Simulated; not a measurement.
# Ti3W2: properties of a relaxed candidate, part 2 of 3

The task, for Ti3W2: compute bands, density of states and charges, tighten the relaxation, compute its phonons and get its elastic tensor.

DFT PBE, scalar-relativistic, plane waves, PAW. The steps go on from the part before.

**3. Tight relaxation for the response runs, on the response runs' mesh and smearing**

input.yaml reads:

```yaml
crystal:
  lattice:
    - [2.2726032266, 1.3120880846, 4.5638584]
    - [-2.2726032266, 1.3120880846, 4.5638584]
    - [0.0, -2.6241761693, 4.5638584]
  atoms:
    - { symbol: Ti, position: [0.60304, 0.60304, 0.60304] }
    - { symbol: Ti, position: [0.39696, 0.39696, 0.39696] }
    - { symbol: Ti, position: [0.0, 0.0, 0.0] }
    - { symbol: W, position: [0.198259, 0.198259, 0.198259] }
    - { symbol: W, position: [0.801741, 0.801741, 0.801741] }
basis:
  ecutwfc: 420
kpoints:
  mp_grid: { grid: [12, 12, 12] }
hamiltonian:
  xc: pbe
scf:
  occupations: { method: fermi_dirac, width: 0.15 }
output:
  forces: true
  stress: true
  eigenvalues: true
relax:
  adjacent_minimum: "off"
  f_tol: 0.001
  max_steps: 60
  cell: { stress_tol: 0.01 }
```

On the command line:

```
$ dft run input.yaml --threads 1 --pin off --max-ram 3072MiB --backend cpu --events-out ev --progress --plain --runs-dir out
```

Log:

```text
Warning: RAYON_NUM_THREADS=1 ignored (pool sized by the plan → 1); use --threads N
band count auto-derived: 40 (N_el = 64.0; filled up to band 32; 39 by the electrons, moments and atoms)
Engine: dft, x86_64-unknown-linux-gnu
Pseudopotentials: kind: paw
Pseudopotential: Ti, paw, valence charge 12, recommended cutoff 420 eV (normal), Ti.paw
Pseudopotential: W, paw, valence charge 14, recommended cutoff 420 eV (normal), W.paw
Functional definition: PBE
  parameter kappa = 0.804
  parameter beta = 0.06672455060314922
  exchange = pbe_x(kappa = kappa, mu = beta*pi^2/3)
  correlation = pbe_c(beta = beta)
Crystal: 5 atoms, lattice volume = 81.653 Å³
Basis set: ecut = 420 eV, 1611 PW (Γ), exchange–correlation on 72×72×72 points (8 copies of the dense FFT grid, shifted against one another)
Bands: 40, of which v1, the nominal top of the filled ones, is band 32 counted from 1 (31 counted from 0)
Symmetry: 12 space group operations
Space group: R-3m (ITA 166), of the structure as read, at distance tolerance 4.3e-5 Å
k-points: 189 of 1728
Non-local potential: Ti, projectors of the file, l = 0: 3, l = 1: 2, l = 2: 3, l = 3: 1
Non-local potential: W, projectors of the file, l = 0: 3, l = 1: 2, l = 2: 2, l = 3: 1
PAW form: soft (Blöchl's): semilocal exchange-correlation on the pseudo side does not see the compensation charge
PAW one-centre angular grid: Ti, 590 points (default); XC on 64 Gauss nodes
PAW one-centre angular grid: W, 590 points (default); XC on 64 Gauss nodes
Initial density: superposition of atomic densities (neutral atoms: chi_scale 0, normalization atom), corrected by the library's trained network
Initial wavefunctions: pseudopotential atomic-orbital guess
Functional: x = pbe(κ = 0.804, μ = 0.2195149727645171), c = pbe(β = 0.06672455060314922)
SCF iter   1: F=—  HF=-28268.964898 eV  |F-HF|=—  |Δ(HF+E_count)|=         —  Δρ=8.58e-3  dr2=1.44e-1  ethr=1.77e-3  ⟨swp⟩=4.0  Hψ=27851  notcnv=0
preconditioner: auto → Kerker (q_TF=auto, 2.620 Å⁻¹)  [metal: Δε(μ)=0.002 eV  Ē_g=3.700 eV  σ=0.150 eV  W_gap=0.00  n_scr=20 (ndim 8)  ℏωp=20.1 eV  f_vac=0.000  D(μ)=7.24/eV (n_scr^D=94)]
SCF iter   2: F=—  HF=-28268.953947 eV  |F-HF|=—  |Δ(HF+E_count)|=   1.10e-2  Δρ=4.00e-3  dr2=3.05e-2  ethr=2.25e-4  ⟨swp⟩=1.0  Hψ=9072  notcnv=0
SCF iter   3: F=—  HF=-28268.951143 eV  |F-HF|=—  |Δ(HF+E_count)|=   2.80e-3  Δρ=5.63e-4  dr2=1.78e-4  ethr=4.76e-5  ⟨swp⟩=2.0  Hψ=8808  notcnv=0
SCF iter   4: F=—  HF=-28268.951155 eV  |F-HF|=—  |Δ(HF+E_count)|=   1.12e-5  Δρ=7.97e-5  dr2=5.54e-6  ethr=2.79e-7  ⟨swp⟩=2.1  Hψ=10463  notcnv=0
SCF iter   5: F=—  HF=-28268.951162 eV  |F-HF|=—  |Δ(HF+E_count)|=   6.99e-6  Δρ=2.04e-5  dr2=2.73e-7  ethr=8.66e-9  ⟨swp⟩=2.8  Hψ=13171  notcnv=0
SCF iter   6: F=-28268.951162 eV  HF=-28268.951162 eV  |F-HF|=7.99e-9  |Δ(HF+E_count)|=   1.71e-8  Δρ=4.54e-6  dr2=1.51e-8  ethr=1.56e-10  ⟨swp⟩=6.0  Hψ=27305  notcnv=0
SCF 1 converged in 6 iterations: F = -28268.951162 eV  dr2 = 1.51e-8
relax step   1: F+E_penalty+E_count = -28268.95116164 eV  Δ(F+E_penalty+E_count) = +0.000e0 eV  max|allowed force component| = 1.205e-1 eV/Å  Δτ_max = 0.0000 Å  P = +0.512 GPa  Ω = 81.653 Å³  (6 SCF iters, dr2 threshold 1.00e-7 eV, accepted)
Crystal: 5 atoms, lattice volume = 82.211 Å³
Basis set: ecut = 420 eV, 1623 PW (Γ), exchange–correlation on 72×72×72 points (8 copies of the dense FFT grid, shifted against one another)
Initial density: handed on by an earlier stage of this run
Initial wavefunctions: those handed on with the density
iter 1 solved again at ethr=3.42e-5 eV; its pass at ethr=3.10e-3 eV (dr2=2.19e-2 eV) is discarded
SCF iter   1: F=—  HF=-28268.958142 eV  |F-HF|=—  |Δ(HF+E_count)|=         —  Δρ=2.99e-3  dr2=2.16e-2  ethr=3.42e-5  ⟨swp⟩=1.2  Hψ=31720  notcnv=0
preconditioner: auto → Kerker (q_TF=auto, 2.617 Å⁻¹)  [metal: Δε(μ)=0.003 eV  Ē_g=3.663 eV  σ=0.150 eV  W_gap=0.01  n_scr=20 (ndim 8)  ℏωp=20.1 eV  f_vac=0.000  D(μ)=7.58/eV (n_scr^D=94)]
SCF iter   2: F=—  HF=-28268.955599 eV  |F-HF|=—  |Δ(HF+E_count)|=   2.54e-3  Δρ=1.70e-3  dr2=7.22e-3  ethr=3.37e-5  ⟨swp⟩=1.0  Hψ=7560  notcnv=0
SCF iter   3: F=—  HF=-28268.954084 eV  |F-HF|=—  |Δ(HF+E_count)|=   1.52e-3  Δρ=2.37e-4  dr2=7.27e-5  ethr=1.13e-5  ⟨swp⟩=2.0  Hψ=9742  notcnv=0
SCF iter   4: F=—  HF=-28268.954080 eV  |F-HF|=—  |Δ(HF+E_count)|=   4.12e-6  Δρ=5.46e-5  dr2=2.21e-6  ethr=1.14e-7  ⟨swp⟩=2.0  Hψ=10332  notcnv=0
iter 5 did not close the SCF: its close was put off for the readings that it lacked (scf_convergence_deferred on its scf_iter line)
SCF iter   5: F=-28268.954079 eV  HF=-28268.954079 eV  |F-HF|=2.47e-8  |Δ(HF+E_count)|=   2.10e-7  Δρ=1.40e-5  dr2=1.24e-7  ethr=3.45e-9  ⟨swp⟩=2.2  Hψ=11333  notcnv=0
SCF iter   6: F=-28268.954079 eV  HF=-28268.954079 eV  |F-HF|=2.43e-9  |Δ(HF+E_count)|=   4.28e-9  Δρ=2.67e-6  dr2=5.88e-9  ethr=1.94e-10  ⟨swp⟩=3.7  Hψ=27808  notcnv=0
SCF 2 converged in 6 iterations: F = -28268.954079 eV  dr2 = 5.88e-9
relax step   2: F+E_penalty+E_count = -28268.95407942 eV  Δ(F+E_penalty+E_count) = -2.918e-3 eV  max|allowed force component| = 7.035e-2 eV/Å  Δτ_max = 0.0153 Å  P = -0.551 GPa  Ω = 82.211 Å³  energy of the carried Pulay correction = -1.290e-4 eV  (6 SCF iters, dr2 threshold 5.00e-7 eV, accepted)
Crystal: 5 atoms, lattice volume = 81.872 Å³
iter 1 solved again at ethr=2.98e-6 eV; its pass at ethr=3.10e-3 eV (dr2=1.90e-3 eV) is discarded
SCF iter   1: F=—  HF=-28268.955357 eV  |F-HF|=—  |Δ(HF+E_count)|=         —  Δρ=1.04e-3  dr2=1.85e-3  ethr=2.98e-6  ⟨swp⟩=2.7  Hψ=36926  notcnv=0
preconditioner: auto → Kerker (q_TF=auto, 2.619 Å⁻¹)  [metal: Δε(μ)=0.002 eV  Ē_g=3.667 eV  σ=0.150 eV  W_gap=0.00  n_scr=20 (ndim 8)  ℏωp=20.1 eV  f_vac=0.000  D(μ)=7.57/eV (n_scr^D=94)]
SCF iter   2: F=—  HF=-28268.955210 eV  |F-HF|=—  |Δ(HF+E_count)|=   1.47e-4  Δρ=4.61e-4  dr2=3.61e-4  ethr=2.89e-6  ⟨swp⟩=1.0  Hψ=7570  notcnv=0
SCF iter   3: F=—  HF=-28268.955172 eV  |F-HF|=—  |Δ(HF+E_count)|=   3.72e-5  Δρ=8.33e-5  dr2=9.28e-6  ethr=5.65e-7  ⟨swp⟩=1.8  Hψ=7972  notcnv=0
iter 4 did not close the SCF: its close was put off for the readings that it lacked (scf_convergence_deferred on its scf_iter line)
SCF iter   4: F=-28268.955170 eV  HF=-28268.955171 eV  |F-HF|=2.39e-7  |Δ(HF+E_count)|=   1.71e-6  Δρ=1.99e-5  dr2=3.62e-7  ethr=1.45e-8  ⟨swp⟩=2.0  Hψ=8800  notcnv=0
iter 5 did not close the SCF: its close was put off for the readings that it lacked (scf_convergence_deferred on its scf_iter line)
SCF iter   5: F=-28268.955171 eV  HF=-28268.955171 eV  |F-HF|=3.00e-9  |Δ(HF+E_count)|=   4.86e-8  Δρ=3.30e-6  dr2=7.47e-9  ethr=5.66e-10  ⟨swp⟩=2.0  Hψ=9936  notcnv=0
SCF iter   6: F=-28268.955171 eV  HF=-28268.955171 eV  |F-HF|=2.36e-10  |Δ(HF+E_count)|=   1.10e-9  Δρ=9.12e-7  dr2=5.74e-10  ethr=1.17e-11  ⟨swp⟩=1.6  Hψ=22983  notcnv=0
SCF 3 converged in 6 iterations: F = -28268.955171 eV  dr2 = 5.74e-10
relax step   3: F+E_penalty+E_count = -28268.95517067 eV  Δ(F+E_penalty+E_count) = -1.091e-3 eV  max|allowed force component| = 1.995e-2 eV/Å  Δτ_max = 0.0043 Å  P = +0.132 GPa  Ω = 81.872 Å³  energy of the carried Pulay correction = -5.073e-5 eV  (6 SCF iters, dr2 threshold 5.00e-7 eV, accepted)
Crystal: 5 atoms, lattice volume = 81.922 Å³
iter 1 solved again at ethr=2.00e-7 eV; its pass at ethr=3.10e-3 eV (dr2=1.28e-4 eV) is discarded
SCF iter   1: F=—  HF=-28268.955293 eV  |F-HF|=—  |Δ(HF+E_count)|=         —  Δρ=3.08e-4  dr2=1.27e-4  ethr=2.00e-7  ⟨swp⟩=2.0  Hψ=35994  notcnv=0
preconditioner: auto → Kerker (q_TF=auto, 2.618 Å⁻¹)  [metal: Δε(μ)=0.002 eV  Ē_g=3.667 eV  σ=0.150 eV  W_gap=0.00  n_scr=20 (ndim 8)  ℏωp=20.1 eV  f_vac=0.000  D(μ)=7.56/eV (n_scr^D=94)]
SCF iter   2: F=—  HF=-28268.955289 eV  |F-HF|=—  |Δ(HF+E_count)|=   4.66e-6  Δρ=1.62e-4  dr2=3.65e-5  ethr=1.99e-7  ⟨swp⟩=1.0  Hψ=7560  notcnv=0
SCF iter   3: F=—  HF=-28268.955282 eV  |F-HF|=—  |Δ(HF+E_count)|=   7.15e-6  Δρ=2.59e-5  dr2=1.06e-6  ethr=5.70e-8  ⟨swp⟩=2.1  Hψ=8739  notcnv=0
iter 4 did not close the SCF: its close was put off for the readings that it lacked (scf_convergence_deferred on its scf_iter line)
SCF iter   4: F=-28268.955281 eV  HF=-28268.955281 eV  |F-HF|=2.14e-8  |Δ(HF+E_count)|=   3.17e-7  Δρ=5.91e-6  dr2=3.19e-8  ethr=1.66e-9  ⟨swp⟩=2.0  Hψ=9516  notcnv=0
iter 5 did not close the SCF: its close was put off for the readings that it lacked (scf_convergence_deferred on its scf_iter line)
SCF iter   5: F=-28268.955281 eV  HF=-28268.955281 eV  |F-HF|=5.35e-10  |Δ(HF+E_count)|=   3.21e-9  Δρ=1.32e-6  dr2=9.13e-10  ethr=4.98e-11  ⟨swp⟩=2.0  Hψ=10123  notcnv=0
SCF iter   6: F=-28268.955281 eV  HF=-28268.955281 eV  |F-HF|=4.37e-11  |Δ(HF+E_count)|=  2.22e-10  Δρ=3.46e-7  dr2=8.37e-11  ethr=1.43e-12  ⟨swp⟩=1.2  Hψ=22348  notcnv=0
SCF 4 converged in 6 iterations: F = -28268.955281 eV  dr2 = 8.37e-11
relax step   4: F+E_penalty+E_count = -28268.95528132 eV  Δ(F+E_penalty+E_count) = -1.106e-4 eV  max|allowed force component| = 6.323e-3 eV/Å  Δτ_max = 0.0018 Å  P = +0.010 GPa  Ω = 81.922 Å³  energy of the carried Pulay correction = -6.237e-5 eV  (6 SCF iters, dr2 threshold 2.33e-7 eV, accepted)
Crystal: 5 atoms, lattice volume = 81.929 Å³
iter 1 solved again at ethr=9.23e-8 eV; its pass at ethr=3.10e-3 eV (dr2=5.91e-5 eV) is discarded
SCF iter   1: F=—  HF=-28268.955323 eV  |F-HF|=—  |Δ(HF+E_count)|=         —  Δρ=1.99e-4  dr2=6.09e-5  ethr=9.23e-8  ⟨swp⟩=2.0  Hψ=35930  notcnv=0
preconditioner: auto → Kerker (q_TF=auto, 2.618 Å⁻¹)  [metal: Δε(μ)=0.008 eV  Ē_g=3.667 eV  σ=0.150 eV  W_gap=0.01  n_scr=20 (ndim 8)  ℏωp=20.1 eV  f_vac=0.000  D(μ)=7.57/eV (n_scr^D=94)]
SCF iter   2: F=—  HF=-28268.955333 eV  |F-HF|=—  |Δ(HF+E_count)|=   9.52e-6  Δρ=9.69e-5  dr2=1.43e-5  ethr=9.23e-8  ⟨swp⟩=1.0  Hψ=7562  notcnv=0
SCF iter   3: F=—  HF=-28268.955322 eV  |F-HF|=—  |Δ(HF+E_count)|=   1.08e-5  Δρ=1.55e-5  dr2=3.59e-7  ethr=2.24e-8  ⟨swp⟩=1.8  Hψ=8211  notcnv=0
iter 4 did not close the SCF: its close was put off for the readings that it lacked (scf_convergence_deferred on its scf_iter line)
SCF iter   4: F=-28268.955322 eV  HF=-28268.955322 eV  |F-HF|=5.44e-9  |Δ(HF+E_count)|=   1.11e-7  Δρ=3.30e-6  dr2=8.93e-9  ethr=5.61e-10  ⟨swp⟩=2.0  Hψ=9526  notcnv=0
iter 5 did not close the SCF: its close was put off for the readings that it lacked (scf_convergence_deferred on its scf_iter line)
SCF iter   5: F=-28268.955322 eV  HF=-28268.955322 eV  |F-HF|=1.31e-10  |Δ(HF+E_count)|=   1.01e-9  Δρ=7.39e-7  dr2=2.38e-10  ethr=1.39e-11  ⟨swp⟩=2.2  Hψ=11389  notcnv=0
SCF iter   6: F=-28268.955322 eV  HF=-28268.955322 eV  |F-HF|=0.00e0  |Δ(HF+E_count)|=  4.37e-11  Δρ=1.63e-7  dr2=1.71e-11  ethr=1.00e-12  ⟨swp⟩=1.1  Hψ=21072  notcnv=0
SCF 5 converged in 6 iterations: F = -28268.955322 eV  dr2 = 1.71e-11
relax step   5: F+E_penalty+E_count = -28268.95532175 eV  Δ(F+E_penalty+E_count) = -4.044e-5 eV  max|allowed force component| = 3.135e-3 eV/Å  Δτ_max = 0.0006 Å  P = -0.001 GPa  Ω = 81.929 Å³  energy of the carried Pulay correction = -6.402e-5 eV  (6 SCF iters, dr2 threshold 3.39e-8 eV, accepted)
Crystal: 5 atoms, lattice volume = 81.930 Å³
iter 1 solved again at ethr=3.92e-9 eV; its pass at ethr=3.10e-3 eV (dr2=2.51e-6 eV) is discarded
SCF iter   1: F=—  HF=-28268.955316 eV  |F-HF|=—  |Δ(HF+E_count)|=         —  Δρ=6.31e-5  dr2=3.29e-6  ethr=3.92e-9  ⟨swp⟩=2.2  Hψ=36030  notcnv=0
preconditioner: auto → Kerker (q_TF=auto, 2.618 Å⁻¹)  [metal: Δε(μ)=0.003 eV  Ē_g=3.667 eV  σ=0.150 eV  W_gap=0.00  n_scr=20 (ndim 8)  ℏωp=20.1 eV  f_vac=0.000  D(μ)=7.57/eV (n_scr^D=94)]
SCF iter   2: F=—  HF=-28268.955325 eV  |F-HF|=—  |Δ(HF+E_count)|=   8.93e-6  Δρ=3.32e-5  dr2=9.73e-7  ethr=3.92e-9  ⟨swp⟩=1.0  Hψ=7570  notcnv=0
SCF iter   3: F=—  HF=-28268.955325 eV  |F-HF|=—  |Δ(HF+E_count)|=   2.37e-7  Δρ=4.91e-6  dr2=2.74e-8  ethr=1.52e-9  ⟨swp⟩=2.0  Hψ=8971  notcnv=0
iter 4 did not close the SCF: its close was put off for the readings that it lacked (scf_convergence_deferred on its scf_iter line)
SCF iter   4: F=-28268.955325 eV  HF=-28268.955325 eV  |F-HF|=5.17e-10  |Δ(HF+E_count)|=   7.88e-9  Δρ=1.08e-6  dr2=9.56e-10  ethr=4.28e-11  ⟨swp⟩=2.0  Hψ=9315  notcnv=0
iter 5 did not close the SCF: its close was put off for the readings that it lacked (scf_convergence_deferred on its scf_iter line)
SCF iter   5: F=-28268.955325 eV  HF=-28268.955325 eV  |F-HF|=3.64e-12  |Δ(HF+E_count)|=  9.46e-11  Δρ=2.33e-7  dr2=2.17e-11  ethr=1.49e-12  ⟨swp⟩=2.0  Hψ=11075  notcnv=0
SCF iter   6: F=-28268.955325 eV  HF=-28268.955325 eV  |F-HF|=0.00e0  |Δ(HF+E_count)|=  3.64e-12  Δρ=5.16e-8  dr2=1.96e-12  ethr=1.00e-12  ⟨swp⟩=1.7  Hψ=16873  notcnv=0
SCF 6 converged in 6 iterations: F = -28268.955325 eV  dr2 = 1.96e-12
relax step   6: F+E_penalty+E_count = -28268.95532498 eV  Δ(F+E_penalty+E_count) = -3.222e-6 eV  max|allowed force component| = 7.696e-5 eV/Å  Δτ_max = 0.0002 Å  P = +0.000 GPa  Ω = 81.930 Å³  energy of the carried Pulay correction = -6.426e-5 eV  (6 SCF iters, dr2 threshold 1.77e-9 eV, accepted)
Initial wavefunctions: pseudopotential atomic-orbital guess (no wavefunctions were taken with the density)
iter 1 solved again at ethr=6.28e-9 eV; its pass at ethr=3.10e-3 eV (dr2=4.02e-6 eV) is discarded
SCF iter   1: F=—  HF=-28268.955373 eV  |F-HF|=—  |Δ(HF+E_count)|=         —  Δρ=2.65e-5  dr2=2.42e-8  ethr=6.28e-9  ⟨swp⟩=4.1  Hψ=51190  notcnv=0
SCF iter   2: F=—  HF=-28268.955383 eV  |F-HF|=—  |Δ(HF+E_count)|=   1.01e-5  Δρ=1.36e-5  dr2=6.48e-9  ethr=3.78e-11  ⟨swp⟩=2.0  Hψ=10128  notcnv=0
SCF iter   3: F=—  HF=-28268.955383 eV  |F-HF|=—  |Δ(HF+E_count)|=   2.46e-7  Δρ=3.28e-7  dr2=2.47e-11  ethr=1.01e-11  ⟨swp⟩=2.9  Hψ=14054  notcnv=0
iter 4 did not close the SCF: its close was put off for the readings that it lacked (scf_convergence_deferred on its scf_iter line)
SCF iter   4: F=-28268.955383 eV  HF=-28268.955383 eV  |F-HF|=0.00e0  |Δ(HF+E_count)|=    0.00e0  Δρ=6.78e-8  dr2=1.49e-12  ethr=1.00e-12  ⟨swp⟩=1.0  Hψ=7560  notcnv=0
iter 5 did not close the SCF: its close was put off for the readings that it lacked (scf_convergence_deferred on its scf_iter line)
SCF iter   5: F=-28268.955383 eV  HF=-28268.955383 eV  |F-HF|=1.82e-11  |Δ(HF+E_count)|=  1.09e-11  Δρ=1.23e-8  dr2=8.39e-14  ethr=1.00e-12  ⟨swp⟩=1.0  Hψ=7560  notcnv=0
iter 6 did not close the SCF: its close was put off for the readings that it lacked (scf_convergence_deferred on its scf_iter line)
SCF iter   6: F=-28268.955383 eV  HF=-28268.955383 eV  |F-HF|=0.00e0  |Δ(HF+E_count)|=  3.64e-12  Δρ=3.18e-9  dr2=9.08e-15  ethr=1.00e-12  ⟨swp⟩=1.0  Hψ=7560  notcnv=0
iter 7 did not close the SCF: its close was put off for the readings that it lacked (scf_convergence_deferred on its scf_iter line)
SCF iter   7: F=-28268.955383 eV  HF=-28268.955383 eV  |F-HF|=7.28e-12  |Δ(HF+E_count)|=  7.28e-12  Δρ=5.47e-10  dr2=1.82e-16  ethr=1.00e-12  ⟨swp⟩=1.0  Hψ=7560  notcnv=0
SCF iter   8: F=-28268.955383 eV  HF=-28268.955383 eV  |F-HF|=3.64e-12  |Δ(HF+E_count)|=  1.09e-11  Δρ=1.40e-10  dr2=2.10e-17  ethr=1.00e-12  ⟨swp⟩=2.0  Hψ=17811  notcnv=0
SCF 7 converged in 8 iterations: F = -28268.955383 eV  dr2 = 2.10e-17
relax step   7: F+E_penalty+E_count = -28268.95538348 eV  Δ(F+E_penalty+E_count) = -5.851e-5 eV  max|allowed force component| = 7.519e-5 eV/Å  Δτ_max = 0.0000 Å  P = -0.000 GPa  Ω = 81.930 Å³  stress off target by 5.15e-4 GPa  SCF on the basis re-selected at this cell (its energy is not comparable with the rows above)  (8 SCF iters)
basis re-selected at this cell: Δ(F+E_penalty+E_count) = -5.851e-5 eV, ΔP = -0.000 GPa vs the last step (what re-selecting the basis moved, of the pressure what is left beyond the Pulay correction that the steps carried, after the strain that the cell walked since its last selection, with what the two solves' SCF thresholds leave and, on support functions, any second-order correction that the steps lacked; it is no measure of the basis error at this ecutwfc). This SCF's stress stands 5.15e-4 GPa from its target on what of the cell is left free (relax.cell.stress_tol is 1.00e-2 GPa) and its largest allowed force component is 7.52e-5 eV/Å (relax.f_tol is 1.00e-3 eV/Å): within both
SCF converged after 8 iterations
Free energy (F): -28268.955383 eV
Harris-Foulkes:  -28268.955383 eV  (|F-HF|=3.64e-12)
Internal energy: -28268.405002 eV  (E = F + TS)
E sigma→0 (E₀):  -28268.680193 eV
Entropy (-TS):   -0.550382 eV (-110.076 meV/atom)
Fermi energy:    16.799982 eV
--- Per-component energies (eV) ---
  E_band       = -637.837042
  E_kinetic    = 1717.854809
  E_local      = -3612.944841  (includes V_loc(G=0)·N_el)
  E_nonlocal   = 26.635066
  E_hartree    = 1418.495129
  E_xc         = -826.179543
  E_vxc        = -843.439565  (∫ρ·V_xc dr)
  E_paw        = -20268.078825  (= ΣΔE_a)
  E_vpaw       = -762.933033  (= ΣTr[D̂ρ^β])
  E_aug_tail   = 0.000264  (compensation charges beyond the density's cutoff)
  E_ewald      = -6724.187061
  E_smearing   = -0.550382  (= −TS)
  E_closure    = 0.000000  (closes the sum)
  Σ components = -28268.955383   (vs F -28268.955383, Δ=0.00e0)
--- Forces (eV/Å), atoms counted from 1 ---
  atom   1  Ti     0.00000000     0.00000000    -0.00007519
  atom   2  Ti    -0.00000000    -0.00000000     0.00007519
  atom   3  Ti    -0.00000000     0.00000000     0.00000000
  atom   4  W      0.00000000     0.00000000    -0.00002118
  atom   5  W     -0.00000000    -0.00000000     0.00002118
  max |Σ_I F_I| component: 1.73e-18 eV/Å
--- Stress (GPa, compression-positive) ---
       -0.000515      -0.000000       0.000000
       -0.000000      -0.000515      -0.000000
        0.000000      -0.000000       0.000480
  P = ⅓ Tr σ = -0.0002 GPa (-0.002 kbar)
--- Band table (eV; the first three rows and the last of 189) ---
  k-point 0: bands = ["-56.3856", "-56.3028", "-39.5752", "-39.4516", "-39.4230", "-20.8666", "-20.8666", "-20.6184", "-20.5932", "-20.3831", "-20.3831", "-15.9976", "-15.9976", "-15.9118", "-15.7856", "-15.7856", "-15.7465", "-15.6077", "-15.5458", "-15.5458", "9.6179", "14.1584", "14.1584", "15.0316", "15.0316", "15.0985", "15.3291", "15.3291", "15.5064", "15.5064", "15.6572", "16.3789", "17.0269", "17.5257", "17.5257", "17.5717", "19.6935", "19.6935", "20.0764", "20.0764"]
  k-point 1: bands = ["-56.3844", "-56.3041", "-39.5727", "-39.4523", "-39.4249", "-20.8702", "-20.8660", "-20.6133", "-20.5999", "-20.3821", "-20.3797", "-16.0032", "-16.0006", "-15.9080", "-15.7963", "-15.7805", "-15.7287", "-15.6084", "-15.5535", "-15.5448", "9.7175", "14.1000", "14.2008", "14.7919", "14.8946", "15.0517", "15.1970", "15.3464", "15.5525", "15.7333", "15.9157", "16.4585", "17.1173", "17.5059", "17.5818", "17.6006", "19.5661", "19.6165", "19.7947", "19.7963"]
  k-point 2: bands = ["-56.3807", "-56.3077", "-39.5653", "-39.4546", "-39.4302", "-20.8799", "-20.8638", "-20.6177", "-20.5987", "-20.3808", "-20.3704", "-16.0174", "-16.0072", "-15.8983", "-15.8095", "-15.7680", "-15.6971", "-15.6122", "-15.5726", "-15.5417", "10.0098", "13.9608", "14.3234", "14.3527", "14.6997", "14.9255", "15.1016", "15.4117", "15.6750", "15.9649", "16.3367", "16.6927", "17.2099", "17.4446", "17.7289", "17.7771", "18.9761", "19.2069", "19.4794", "19.8062"]
  k-point 188: bands = ["-56.3855", "-56.3029", "-39.5620", "-39.4816", "-39.4070", "-20.8654", "-20.8654", "-20.5977", "-20.5965", "-20.3862", "-20.3862", "-15.9883", "-15.9883", "-15.8579", "-15.8059", "-15.8059", "-15.7570", "-15.6799", "-15.5305", "-15.5305", "11.1246", "12.5804", "13.4024", "13.4024", "14.7024", "15.0224", "15.4223", "15.4223", "15.6388", "15.6388", "16.3608", "16.3608", "16.8919", "16.8919", "19.5343", "19.5591", "19.5591", "19.6178", "19.6178", "19.6624"]
--- Relaxed structure (6 steps of the walk, 6 accepted, 1 SCFs on fresh bases) ---
  F+E_penalty+E_count = -28268.95538348 eV   max|allowed force component| = 7.519e-5 eV/Å   (the final SCF, on the basis selected at the relaxed cell)
  cell:  # Å, volume = 81.9301 Å³
    - [2.2689812929412443, 1.309996960249076, 4.594000641715654]
    - [-2.2689812929412443, 1.309996960249076, 4.594000641715654]
    - [1.2129618480836369e-33, -2.619993920548482, 4.594000641701302]
  atoms:
    - { symbol: Ti, position: [0.6020822559138477, 0.6020822559138477, 0.6020822559138478] }
    - { symbol: Ti, position: [0.39791774408615227, 0.39791774408615227, 0.3979177440861523] }
    - { symbol: Ti, position: [3.9593770499404454e-21, 3.959377049940398e-21, 3.9593770499100955e-21] }
    - { symbol: W, position: [0.19754753209034348, 0.19754753209034348, 0.1975475320903435] }
    - { symbol: W, position: [0.8024524679096566, 0.8024524679096566, 0.8024524679096566] }
```

Run time: 3.3 min. Hardware: 1 thread of Intel Xeon Platinum 8375C at 2.90GHz (Ice Lake), shared host; peak memory 0.76 GiB.

Relaxation path:

| step | E - E(step 1) (eV/cell) | largest force component (eV/Å) | pressure (GPa) | volume (Å³) |
| --- | --- | --- | --- | --- |
| 1 | 0.0000 | 0.1205 | 0.51 | 81.65 |
| 2 | -0.0029 | 0.0704 | -0.55 | 82.21 |
| 3 | -0.0040 | 0.0200 | 0.13 | 81.87 |
| 4 | -0.0041 | 0.0063 | 0.01 | 81.92 |
| 5 | -0.0042 | 0.0031 | 0.00 | 81.93 |
| 6 | -0.0042 | 0.0001 | 0.00 | 81.93 |
| 7 | -0.0042 | 0.0001 | 0.00 | 81.93 |

Step 1 is the start. Step 7 repeats the geometry before it on a plane-wave basis chosen anew for that cell, so its energy need not be comparable with the rows above.

Lengths and angles in the start's conventional setting:

|  | before | after | change |
| --- | --- | --- | --- |
| a (Å) | 4.545 | 4.538 | -0.2 % |
| b (Å) | 4.545 | 4.538 | -0.2 % |
| c (Å) | 13.692 | 13.782 | +0.7 % |
| volume (Å³/atom) | 16.33 | 16.39 | +0.3 % |
| shortest distance (Å) | 2.714 | 2.723 | +0.3 % |
| space group (0.01 Å) | R-3m | R-3m | same |

Forces and stress were held to the start's 12 operations: a distortion of lower symmetry was not tested.

(Part 2 of 3 ends here.)
